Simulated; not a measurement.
# SrMo: one candidate structure, part 2 of 4

Where does SrMo go from the start given, cinnabar type (P3_221, No. 154)?

DFT PBE, scalar-relativistic, plane waves, PAW. Earlier steps stand in the parts before.

## 3. A loose first relaxation

Input file input.yaml:

```yaml
crystal:
  lattice:
    - [4.1805581882, 0.0, 0.0]
    - [-2.0902790942, 3.6204695931, 0.0]
    - [0.0, 0.0, 9.5774574327]
  atoms:
    - { symbol: Sr, position: [0.7198, 0.0, 0.6666666667] }
    - { symbol: Sr, position: [0.0, 0.7198, 0.3333333333] }
    - { symbol: Sr, position: [0.2802, 0.2802, 0.0] }
    - { symbol: Mo, position: [0.4889, 0.0, 0.1666666667] }
    - { symbol: Mo, position: [0.0, 0.4889, 0.8333333333] }
    - { symbol: Mo, position: [0.5111, 0.5111, 0.5] }
basis:
  ecutwfc: 420
kpoints:
  mp_grid: { grid: [6, 6, 2] }
hamiltonian:
  xc: pbe
scf:
  occupations: { method: gaussian, width: 0.1 }
  lower_state_search: "off"
output:
  forces: true
  stress: true
  eigenvalues: true
relax:
  adjacent_minimum: "off"
  f_tol: 0.04
  max_steps: 70
  cell: { stress_tol: 0.4 }
```

Started as:

```sh
$ dft run input.yaml --threads 1 --pin off --max-ram 2560MiB --backend cpu --events-out ev --progress --plain --runs-dir out
```

What it wrote:

```text
Warning: RAYON_NUM_THREADS=1 ignored (pool sized by the plan → 1); use --threads N
Engine: dft, x86_64-unknown-linux-gnu
Pseudopotentials: kind: paw
Pseudopotential: Sr, paw, valence charge 10, recommended cutoff 420 eV (normal), Sr.paw
Pseudopotential: Mo, paw, valence charge 14, recommended cutoff 420 eV (normal), Mo.paw
Functional definition: PBE
  parameter kappa = 0.804
  parameter beta = 0.06672455060314922
  exchange = pbe_x(kappa = kappa, mu = beta*pi^2/3)
  correlation = pbe_c(beta = beta)
Crystal: 6 atoms, lattice volume = 144.960 Å³
Basis set: ecut = 420 eV, 2823 PW (Γ), exchange–correlation on 60×60×144 points (8 copies of the dense FFT grid, shifted against one another)
Bands: 44, of which v1, the nominal top of the filled ones, is band 36 counted from 1 (35 counted from 0)
Symmetry: 6 space group operations
Space group: P3221 (ITA 154), of the structure as read, at distance tolerance 5.3e-5 Å
k-points: 14 of 72 (time reversal used)
Non-local potential: Sr, projectors of the file, l = 0: 3, l = 1: 2, l = 2: 2
Non-local potential: Mo, projectors of the file, l = 0: 3, l = 1: 2, l = 2: 2, l = 3: 1
PAW form: soft (Blöchl's): semilocal exchange-correlation on the pseudo side does not see the compensation charge
PAW one-centre angular grid: Sr, 110 points (default); XC on 64 Gauss nodes
PAW one-centre angular grid: Mo, 590 points (default); XC on 64 Gauss nodes
Initial density: superposition of atomic densities (neutral atoms: chi_scale 0, normalization atom), corrected by the library's trained network
Initial wavefunctions: pseudopotential atomic-orbital guess
Functional: x = pbe(κ = 0.804, μ = 0.2195149727645171), c = pbe(β = 0.06672455060314922)
SCF iter   1: F=—  HF=-25483.477704 eV  |F-HF|=—  |Δ(HF+E_count)|=         —  Δρ=1.88e-2  dr2=7.46e-1  ethr=1.77e-3  ⟨swp⟩=7.9  Hψ=2983  notcnv=0
preconditioner: auto → Kerker (q_TF=auto, 2.428 Å⁻¹)  [metal: Δε(μ)=0.019 eV  Ē_g=8.990 eV  σ=0.100 eV  W_gap=0.11  n_scr=36 (ndim 8)  ℏωp=20.0 eV  f_vac=0.000  D(μ)=10.67/eV (n_scr^D=124)]
SCF iter   2: F=—  HF=-25483.345202 eV  |F-HF|=—  |Δ(HF+E_count)|=   1.33e-1  Δρ=8.55e-3  dr2=1.59e-1  ethr=1.04e-3  ⟨swp⟩=2.2  Hψ=801  notcnv=0  defer=13
SCF iter   3: F=—  HF=-25483.305268 eV  |F-HF|=—  |Δ(HF+E_count)|=   3.99e-2  Δρ=1.98e-3  dr2=8.27e-3  ethr=2.21e-4  ⟨swp⟩=2.0  Hψ=877  notcnv=0  defer=13
SCF iter   4: F=—  HF=-25483.303865 eV  |F-HF|=—  |Δ(HF+E_count)|=   1.40e-3  Δρ=5.16e-4  dr2=3.33e-4  ethr=1.15e-5  ⟨swp⟩=2.0  Hψ=917  notcnv=0  defer=13
SCF iter   5: F=—  HF=-25483.303888 eV  |F-HF|=—  |Δ(HF+E_count)|=   2.31e-5  Δρ=1.07e-4  dr2=1.36e-5  ethr=4.62e-7  ⟨swp⟩=2.4  Hψ=926  notcnv=0  defer=13
SCF iter   6: F=—  HF=-25483.303910 eV  |F-HF|=—  |Δ(HF+E_count)|=   2.19e-5  Δρ=4.06e-5  dr2=1.61e-6  ethr=1.89e-8  ⟨swp⟩=3.0  Hψ=1161  notcnv=0  defer=15
SCF iter   7: F=—  HF=-25483.303911 eV  |F-HF|=—  |Δ(HF+E_count)|=   2.07e-7  Δρ=1.17e-5  dr2=1.84e-7  ethr=2.24e-9  ⟨swp⟩=2.8  Hψ=1113  notcnv=0  defer=15
SCF iter   8: F=-25483.303911 eV  HF=-25483.303911 eV  |F-HF|=2.42e-9  |Δ(HF+E_count)|=   2.84e-9  Δρ=3.41e-6  dr2=1.68e-8  ethr=1.39e-10  ⟨swp⟩=10.6  Hψ=2525  notcnv=0
SCF 1 converged in 8 iterations: F = -25483.303911 eV  dr2 = 1.68e-8
relax step   1: F+E_penalty+E_count = -25483.30391052 eV  Δ(F+E_penalty+E_count) = +0.000e0 eV  max|allowed force component| = 2.811e0 eV/Å  Δτ_max = 0.0000 Å  P = +13.066 GPa  Ω = 144.960 Å³  (8 SCF iters, dr2 threshold 1.00e-7 eV, accepted)
Crystal: 6 atoms, lattice volume = 162.915 Å³
Basis set: ecut = 420 eV, 3195 PW (Γ), exchange–correlation on 60×60×144 points (8 copies of the dense FFT grid, shifted against one another)
Initial density: handed on by an earlier stage of this run
Initial wavefunctions: those handed on with the density
iter 1 solved again at ethr=3.93e-4 eV; its pass at ethr=3.10e-3 eV (dr2=2.83e-1 eV) is discarded
SCF iter   1: F=—  HF=-25485.432344 eV  |F-HF|=—  |Δ(HF+E_count)|=         —  Δρ=1.60e-2  dr2=2.82e-1  ethr=3.93e-4  ⟨swp⟩=1.0  Hψ=3308  notcnv=0
preconditioner: auto → Kerker (q_TF=auto, 2.381 Å⁻¹)  [metal: Δε(μ)=0.006 eV  Ē_g=8.424 eV  σ=0.100 eV  W_gap=0.03  n_scr=36 (ndim 8)  ℏωp=18.9 eV  f_vac=0.000  D(μ)=13.42/eV (n_scr^D=174)]
SCF iter   2: F=—  HF=-25485.388669 eV  |F-HF|=—  |Δ(HF+E_count)|=   4.37e-2  Δρ=8.74e-3  dr2=7.87e-2  ethr=3.91e-4  ⟨swp⟩=1.0  Hψ=616  notcnv=0
SCF iter   3: F=—  HF=-25485.380031 eV  |F-HF|=—  |Δ(HF+E_count)|=   8.64e-3  Δρ=1.67e-3  dr2=4.98e-3  ethr=1.09e-4  ⟨swp⟩=2.9  Hψ=1075  notcnv=0
SCF iter   4: F=—  HF=-25485.380160 eV  |F-HF|=—  |Δ(HF+E_count)|=   1.29e-4  Δρ=5.40e-4  dr2=5.57e-4  ethr=6.92e-6  ⟨swp⟩=2.5  Hψ=891  notcnv=0
SCF iter   5: F=—  HF=-25485.380202 eV  |F-HF|=—  |Δ(HF+E_count)|=   4.18e-5  Δρ=1.28e-4  dr2=3.20e-5  ethr=7.74e-7  ⟨swp⟩=2.1  Hψ=847  notcnv=0
SCF iter   6: F=—  HF=-25485.380204 eV  |F-HF|=—  |Δ(HF+E_count)|=   2.10e-6  Δρ=5.02e-5  dr2=3.94e-6  ethr=4.45e-8  ⟨swp⟩=2.4  Hψ=961  notcnv=0
SCF iter   7: F=-25485.380204 eV  HF=-25485.380204 eV  |F-HF|=1.51e-7  |Δ(HF+E_count)|=   1.49e-7  Δρ=1.76e-5  dr2=4.82e-7  ethr=8.33e-10  ⟨swp⟩=7.4  Hψ=2788  notcnv=0
SCF 2 converged in 7 iterations: F = -25485.380204 eV  dr2 = 4.82e-7
relax step   2: F+E_penalty+E_count = -25485.38020362 eV  Δ(F+E_penalty+E_count) = -2.076e0 eV  max|allowed force component| = 1.546e0 eV/Å  Δτ_max = 0.1756 Å  P = +3.645 GPa  Ω = 162.915 Å³  energy of the carried Pulay correction = -1.847e-3 eV  (7 SCF iters, dr2 threshold 6.00e-7 eV, accepted)
Crystal: 6 atoms, lattice volume = 165.829 Å³
Basis set: ecut = 420 eV, 3289 PW (Γ), exchange–correlation on 60×60×144 points (8 copies of the dense FFT grid, shifted against one another)
iter 1 solved again at ethr=5.89e-4 eV; its pass at ethr=3.10e-3 eV (dr2=4.24e-1 eV) is discarded
SCF iter   1: F=—  HF=-25486.426835 eV  |F-HF|=—  |Δ(HF+E_count)|=         —  Δρ=1.81e-2  dr2=4.28e-1  ethr=5.89e-4  ⟨swp⟩=1.1  Hψ=3344  notcnv=0
preconditioner: auto → Kerker (q_TF=auto, 2.374 Å⁻¹)  [metal: Δε(μ)=0.025 eV  Ē_g=8.417 eV  σ=0.100 eV  W_gap=0.14  n_scr=36 (ndim 8)  ℏωp=18.7 eV  f_vac=0.000  D(μ)=12.02/eV (n_scr^D=136)]
SCF iter   2: F=—  HF=-25486.339780 eV  |F-HF|=—  |Δ(HF+E_count)|=   8.71e-2  Δρ=9.02e-3  dr2=9.69e-2  ethr=5.89e-4  ⟨swp⟩=2.9  Hψ=1110  notcnv=0
SCF iter   3: F=—  HF=-25486.325404 eV  |F-HF|=—  |Δ(HF+E_count)|=   1.44e-2  Δρ=2.07e-3  dr2=5.59e-3  ethr=1.35e-4  ⟨swp⟩=2.2  Hψ=1067  notcnv=0
SCF iter   4: F=—  HF=-25486.325932 eV  |F-HF|=—  |Δ(HF+E_count)|=   5.27e-4  Δρ=6.20e-4  dr2=7.43e-4  ethr=7.76e-6  ⟨swp⟩=1.1  Hψ=648  notcnv=0
SCF iter   5: F=—  HF=-25486.325997 eV  |F-HF|=—  |Δ(HF+E_count)|=   6.57e-5  Δρ=1.67e-4  dr2=5.15e-5  ethr=1.03e-6  ⟨swp⟩=2.6  Hψ=1066  notcnv=0
SCF iter   6: F=—  HF=-25486.326008 eV  |F-HF|=—  |Δ(HF+E_count)|=   1.02e-5  Δρ=5.54e-5  dr2=4.62e-6  ethr=7.16e-8  ⟨swp⟩=2.4  Hψ=910  notcnv=0
SCF iter   7: F=—  HF=-25486.326008 eV  |F-HF|=—  |Δ(HF+E_count)|=   2.19e-8  Δρ=2.17e-5  dr2=6.71e-7  ethr=8.33e-10  ⟨swp⟩=7.1  Hψ=2763  notcnv=0
SCF iter   8: F=-25486.326007 eV  HF=-25486.326008 eV  |F-HF|=9.93e-9  |Δ(HF+E_count)|=   5.25e-8  Δρ=5.09e-6  dr2=3.95e-8  ethr=8.33e-10  ⟨swp⟩=4.0  Hψ=2010  notcnv=0
SCF 3 converged in 8 iterations: F = -25486.326007 eV  dr2 = 3.95e-8
relax step   3: F+E_penalty+E_count = -25486.32600749 eV  Δ(F+E_penalty+E_count) = -9.458e-1 eV  max|allowed force component| = 4.394e-1 eV/Å  Δτ_max = 0.1948 Å  P = +1.177 GPa  Ω = 165.829 Å³  energy of the carried Pulay correction = -2.127e-3 eV  (8 SCF iters, dr2 threshold 6.00e-7 eV, accepted)
[... from here on, the SCF cycles and remarks between the steps are left out ...]
relax step   4: F+E_penalty+E_count = -25487.04463949 eV  Δ(F+E_penalty+E_count) = -7.186e-1 eV  max|allowed force component| = 4.530e-1 eV/Å  Δτ_max = 0.1044 Å  P = -0.092 GPa  Ω = 166.352 Å³  energy of the carried Pulay correction = -2.177e-3 eV  (7 SCF iters, dr2 threshold 6.00e-7 eV, accepted)
relax step   5: F+E_penalty+E_count = -25487.76162621 eV  Δ(F+E_penalty+E_count) = -7.170e-1 eV  max|allowed force component| = 4.421e-1 eV/Å  Δτ_max = 0.0514 Å  P = -0.802 GPa  Ω = 164.452 Å³  energy of the carried Pulay correction = -1.995e-3 eV  (7 SCF iters, dr2 threshold 6.00e-7 eV, accepted)
relax step   6: F+E_penalty+E_count = -25488.45349818 eV  Δ(F+E_penalty+E_count) = -6.919e-1 eV  max|allowed force component| = 3.801e-1 eV/Å  Δτ_max = 0.0399 Å  P = -1.069 GPa  Ω = 161.017 Å³  energy of the carried Pulay correction = -1.662e-3 eV  (7 SCF iters, dr2 threshold 6.00e-7 eV, accepted)
relax step   7: F+E_penalty+E_count = -25489.10180145 eV  Δ(F+E_penalty+E_count) = -6.483e-1 eV  max|allowed force component| = 1.683e-1 eV/Å  Δτ_max = 0.0451 Å  P = -0.536 GPa  Ω = 155.724 Å³  energy of the carried Pulay correction = -1.134e-3 eV  (7 SCF iters, dr2 threshold 6.00e-7 eV, accepted)
relax step   8: F+E_penalty+E_count = -25489.70773321 eV  Δ(F+E_penalty+E_count) = -6.059e-1 eV  max|allowed force component| = 2.507e-1 eV/Å  Δτ_max = 0.0685 Å  P = -0.018 GPa  Ω = 152.180 Å³  energy of the carried Pulay correction = -7.694e-4 eV  (6 SCF iters, dr2 threshold 6.00e-7 eV, accepted)
relax step   9: F+E_penalty+E_count = -25490.11378663 eV  Δ(F+E_penalty+E_count) = -4.061e-1 eV  max|allowed force component| = 4.433e-2 eV/Å  Δτ_max = 0.0426 Å  P = +1.545 GPa  Ω = 146.671 Å³  energy of the carried Pulay correction = -1.858e-4 eV  (7 SCF iters, dr2 threshold 6.00e-7 eV, accepted)
relax step  10: F+E_penalty+E_count = -25490.26790850 eV  Δ(F+E_penalty+E_count) = -1.541e-1 eV  max|allowed force component| = 5.175e-2 eV/Å  Δτ_max = 0.0123 Å  P = -0.024 GPa  Ω = 149.270 Å³  energy of the carried Pulay correction = -4.639e-4 eV  (6 SCF iters, dr2 threshold 6.00e-7 eV, accepted)
relax step  11: F+E_penalty+E_count = -25490.27087029 eV  Δ(F+E_penalty+E_count) = -2.962e-3 eV  max|allowed force component| = 5.027e-2 eV/Å  Δτ_max = 0.0198 Å  P = +0.004 GPa  Ω = 148.794 Å³  energy of the carried Pulay correction = -4.133e-4 eV  (6 SCF iters, dr2 threshold 6.00e-7 eV, accepted)
relax step  12: F+E_penalty+E_count = -25490.27205545 eV  Δ(F+E_penalty+E_count) = -1.185e-3 eV  max|allowed force component| = 4.320e-3 eV/Å  Δτ_max = 0.0104 Å  P = -0.035 GPa  Ω = 148.968 Å³  energy of the carried Pulay correction = -4.318e-4 eV  (6 SCF iters, dr2 threshold 1.58e-7 eV, accepted)
relax step  13: F+E_penalty+E_count = -25490.43984015 eV  Δ(F+E_penalty+E_count) = -1.678e-1 eV  max|allowed force component| = 2.642e-3 eV/Å  Δτ_max = 0.0000 Å  P = +1.579 GPa  Ω = 148.968 Å³  stress off target by 2.35e0 GPa  SCF on the basis re-selected at this cell (its energy is not comparable with the rows above)  (6 SCF iters)
relax step  14: F+E_penalty+E_count = -25490.48489416 eV  Δ(F+E_penalty+E_count) = -4.505e-2 eV  max|allowed force component| = 4.579e-3 eV/Å  Δτ_max = 0.0058 Å  P = +0.447 GPa  Ω = 152.598 Å³  energy of the carried Pulay correction = -3.095e-4 eV  (6 SCF iters, dr2 threshold 6.00e-7 eV, accepted)
relax step  15: F+E_penalty+E_count = -25490.48911829 eV  Δ(F+E_penalty+E_count) = -4.224e-3 eV  max|allowed force component| = 5.932e-3 eV/Å  Δτ_max = 0.0055 Å  P = +0.020 GPa  Ω = 154.117 Å³  energy of the carried Pulay correction = -4.532e-4 eV  (6 SCF iters, dr2 threshold 6.00e-7 eV, accepted)
iter 1 solved again at ethr=1.65e-7 eV; its pass at ethr=3.10e-3 eV (dr2=1.19e-4 eV) is discarded
SCF iter   1: F=—  HF=-25490.489492 eV  |F-HF|=—  |Δ(HF+E_count)|=         —  Δρ=8.38e-5  dr2=5.79e-7  ethr=1.65e-7  ⟨swp⟩=3.7  Hψ=4641  notcnv=0
preconditioner: auto → Kerker (q_TF=auto, 2.403 Å⁻¹)  [metal: Δε(μ)=0.041 eV  Ē_g=8.570 eV  σ=0.100 eV  W_gap=0.23  n_scr=28 (ndim 8)  ℏωp=19.4 eV  f_vac=0.000  D(μ)=9.74/eV (n_scr^D=108)]
SCF iter   2: F=—  HF=-25490.489505 eV  |F-HF|=—  |Δ(HF+E_count)|=   1.28e-5  Δρ=4.25e-5  dr2=1.46e-7  ethr=8.04e-10  ⟨swp⟩=2.4  Hψ=1136  notcnv=0
iter 3 did not close the SCF: its close was put off for the readings that it lacked (scf_convergence_deferred on its scf_iter line)
SCF iter   3: F=-25490.489517 eV  HF=-25490.489517 eV  |F-HF|=1.81e-8  |Δ(HF+E_count)|=   1.13e-5  Δρ=2.32e-6  dr2=1.93e-9  ethr=2.02e-10  ⟨swp⟩=2.7  Hψ=1116  notcnv=0
iter 4 did not close the SCF: its close was put off for the readings that it lacked (scf_convergence_deferred on its scf_iter line)
SCF iter   4: F=-25490.489517 eV  HF=-25490.489517 eV  |F-HF|=3.31e-10  |Δ(HF+E_count)|=   1.82e-8  Δρ=4.89e-7  dr2=3.31e-10  ethr=2.68e-12  ⟨swp⟩=2.6  Hψ=1165  notcnv=0
iter 5 did not close the SCF: its close was put off for the readings that it lacked (scf_convergence_deferred on its scf_iter line)
SCF iter   5: F=-25490.489517 eV  HF=-25490.489517 eV  |F-HF|=2.18e-11  |Δ(HF+E_count)|=  3.93e-10  Δρ=1.51e-7  dr2=4.62e-11  ethr=1.00e-12  ⟨swp⟩=1.0  Hψ=616  notcnv=0
SCF iter   6: F=-25490.489517 eV  HF=-25490.489517 eV  |F-HF|=7.28e-12  |Δ(HF+E_count)|=  7.28e-12  Δρ=4.80e-8  dr2=4.65e-12  ethr=1.00e-12  ⟨swp⟩=2.9  Hψ=1657  notcnv=0
SCF 16 converged in 6 iterations: F = -25490.489517 eV  dr2 = 4.65e-12
relax step  16: F+E_penalty+E_count = -25490.48951657 eV  Δ(F+E_penalty+E_count) = -3.983e-4 eV  max|allowed force component| = 5.937e-3 eV/Å  Δτ_max = 0.0000 Å  P = +0.016 GPa  Ω = 154.117 Å³  stress off target by 2.72e-2 GPa  SCF on the basis re-selected at this cell (its energy is not comparable with the rows above)  (6 SCF iters)
basis re-selected at this cell: Δ(F+E_penalty+E_count) = -3.983e-4 eV, ΔP = -0.003 GPa vs the last step (what re-selecting the basis moved, of the pressure what is left beyond the Pulay correction that the steps carried, after the strain that the cell walked since its last selection, with what the two solves' SCF thresholds leave and, on support functions, any second-order correction that the steps lacked; it is no measure of the basis error at this ecutwfc). This SCF's stress stands 2.72e-2 GPa from its target on what of the cell is left free (relax.cell.stress_tol is 4.00e-1 GPa) and its largest allowed force component is 5.94e-3 eV/Å (relax.f_tol is 4.00e-2 eV/Å): within both
SCF converged after 6 iterations
Free energy (F): -25490.489517 eV
Harris-Foulkes:  -25490.489517 eV  (|F-HF|=7.28e-12)
Internal energy: -25490.440817 eV  (E = F + TS)
E sigma→0 (E₀):  -25490.465167 eV
Entropy (-TS):   -0.048700 eV (-8.117 meV/atom)
Fermi energy:    11.335106 eV
--- Per-component energies (eV) ---
  E_band       = -690.127692
  E_kinetic    = 2059.379900
  E_local      = -5353.897533  (includes V_loc(G=0)·N_el)
  E_nonlocal   = 1047.617760
  E_hartree    = 1638.763309
  E_xc         = -1063.298781
  E_vxc        = -1163.711416  (∫ρ·V_xc dr)
  E_paw        = -17690.716601  (= ΣΔE_a)
  E_vpaw       = -557.043133  (= ΣTr[D̂ρ^β])
  E_aug_tail   = 0.000127  (compensation charges beyond the density's cutoff)
  E_ewald      = -6128.288998
  E_smearing   = -0.048700  (= −TS)
  E_closure    = 0.000000  (closes the sum)
  Σ components = -25490.489517   (vs F -25490.489517, Δ=0.00e0)
--- Forces (eV/Å), atoms counted from 1 ---
  atom   1  Sr    -0.00138290    -0.00000000     0.00000000
  atom   2  Sr     0.00069145    -0.00119762     0.00000000
  atom   3  Sr     0.00069145     0.00119762    -0.00000000
  atom   4  Mo     0.00593661     0.00000000     0.00000000
  atom   5  Mo    -0.00296830     0.00514125    -0.00000000
  atom   6  Mo    -0.00296830    -0.00514125     0.00000000
  max |Σ_I F_I| component: 8.07e-17 eV/Å
--- Stress (GPa, compression-positive) ---
        0.010882       0.000000       0.000000
        0.000000       0.010882       0.000000
        0.000000       0.000000       0.027193
  P = ⅓ Tr σ = 0.0163 GPa (0.163 kbar)
--- Band table (eV; the first three rows and the last of 14) ---
  k-point 0: bands = ["-49.0540", "-49.0466", "-49.0466", "-23.2249", "-23.2249", "-23.1980", "-23.1675", "-23.1438", "-23.1438", "-23.1144", "-23.1144", "-23.1138", "-22.7578", "-22.6850", "-22.6850", "-5.1493", "-5.1493", "-5.0563", "-5.0380", "-4.9491", "-4.9491", "-4.7464", "-4.7297", "-4.7297", "7.1169", "9.4343", "9.4343", "10.3224", "10.3224", "10.6049", "10.6635", "10.8136", "10.8136", "11.0857", "11.0857", "11.3502", "11.3502", "11.5604", "11.6282", "11.8381", "11.8381", "11.9764", "13.6170", "14.0693"]
  k-point 1: bands = ["-49.0515", "-49.0515", "-49.0441", "-23.2414", "-23.2414", "-23.1954", "-23.1535", "-23.1498", "-23.1498", "-23.1248", "-23.1248", "-23.1100", "-22.6951", "-22.6951", "-22.6874", "-5.1640", "-5.1611", "-5.1611", "-4.9097", "-4.8657", "-4.8657", "-4.8501", "-4.8501", "-4.7467", "8.4087", "8.4087", "9.9876", "9.9876", "10.0085", "10.1181", "10.6847", "10.9999", "10.9999", "11.0357", "11.0357", "11.2182", "11.7863", "11.9133", "11.9133", "12.3036", "12.3036", "12.3312", "12.6131", "12.6131"]
  k-point 2: bands = ["-49.0535", "-49.0470", "-49.0466", "-23.2289", "-23.2244", "-23.1969", "-23.1867", "-23.1449", "-23.1378", "-23.1175", "-23.1164", "-23.1105", "-22.7387", "-22.6859", "-22.6838", "-5.1998", "-5.1625", "-5.0832", "-4.9983", "-4.9287", "-4.8691", "-4.7844", "-4.7487", "-4.7315", "7.4177", "9.5192", "9.5399", "10.0869", "10.1153", "10.3000", "10.3523", "10.6809", "10.8412", "11.0784", "11.1878", "11.2954", "11.5760", "11.7402", "11.8866", "12.0117", "12.0695", "12.3745", "13.2592", "13.8186"]
  k-point 13: bands = ["-49.0513", "-49.0479", "-49.0479", "-23.2654", "-23.2496", "-23.2496", "-23.1549", "-23.1549", "-23.1336", "-23.1163", "-23.1163", "-23.1119", "-22.6743", "-22.6743", "-22.6628", "-5.3063", "-5.1916", "-5.1916", "-4.8992", "-4.8992", "-4.8336", "-4.7695", "-4.7695", "-4.7405", "9.6712", "9.7699", "9.7699", "10.0576", "10.2361", "10.2361", "10.5054", "10.5054", "10.6946", "10.9445", "10.9445", "11.1642", "11.4492", "11.4492", "11.6808", "11.7421", "12.6325", "12.6325", "12.9236", "12.9236"]
--- Relaxed structure (14 steps of the walk, 14 accepted, 2 SCFs on fresh bases) ---
  F+E_penalty+E_count = -25490.48951657 eV   max|allowed force component| = 5.937e-3 eV/Å   (the final SCF, on the basis selected at the relaxed cell)
  cell:  # Å, volume = 154.1174 Å³
    - [5.304022903757796, 7.325037087452413e-11, 5.1602680664996186e-17]
    - [-2.6520114519423355, 4.593418576872132, -1.4387786173268818e-17]
    - [1.182192557126182e-16, 3.019299743101969e-17, 6.325725268882811]
  atoms:
    - { symbol: Sr, position: [0.6859209322587897, -2.3318327845479345e-19, 0.6666666666666667] }
    - { symbol: Sr, position: [4.6986100631744816e-17, 0.6859209322587901, 0.33333333333333337] }
    - { symbol: Sr, position: [0.3140790677412101, 0.3140790677412101, -5.472735620682528e-19] }
    - { symbol: Mo, position: [0.5927571198622434, 6.2871912187040944e-18, 0.16666666666666669] }
    - { symbol: Mo, position: [-7.682377773004035e-17, 0.5927571198622434, 0.8333333333333334] }
    - { symbol: Mo, position: [0.40724288013775645, 0.4072428801377566, 0.5000000000000001] }
```

Wall time 3.1 min (1 thread of AMD EPYC 7R43 (Zen 3), shared host); peak memory 0.45 GiB.

Relaxation path:

```csv
step,energy from step 1 (eV/cell),largest force component (eV/Å),pressure (GPa),volume (Å³)
1,0.0000,2.8109,13.07,144.96
2,-2.0763,1.5455,3.65,162.91
3,-3.0221,0.4394,1.18,165.83
4,-3.7407,0.4530,-0.09,166.35
5,-4.4577,0.4421,-0.80,164.45
6,-5.1496,0.3801,-1.07,161.02
7,-5.7979,0.1683,-0.54,155.72
8,-6.4038,0.2507,-0.02,152.18
9,-6.8099,0.0443,1.55,146.67
10,-6.9640,0.0517,-0.02,149.27
11,-6.9670,0.0503,0.00,148.79
12,-6.9681,0.0043,-0.03,148.97
13,-7.1359,0.0026,1.58,148.97
14,-7.1810,0.0046,0.45,152.60
15,-7.1852,0.0059,0.02,154.12
16,-7.1856,0.0059,0.02,154.12
```

Step 1 is the start. Steps 13, 16 each repeat the geometry before them on a plane-wave basis chosen anew, so the energy can jump there without any move.

|  | before | after | change |
| --- | --- | --- | --- |
| a (Å) | 4.181 | 5.304 | +26.9 % |
| b (Å) | 4.181 | 5.304 | +26.9 % |
| c (Å) | 9.577 | 6.326 | -34.0 % |
| volume (Å³/atom) | 24.16 | 25.69 | +6.3 % |
| shortest distance (Å) | 2.388 | 2.921 | +22.3 % |
| space group (0.01 Å) | P3_221 | P3_221 | same |

Forces and stress were held to the start's 6 operations: a distortion of lower symmetry was not tested.

[end of part 2 of 4]
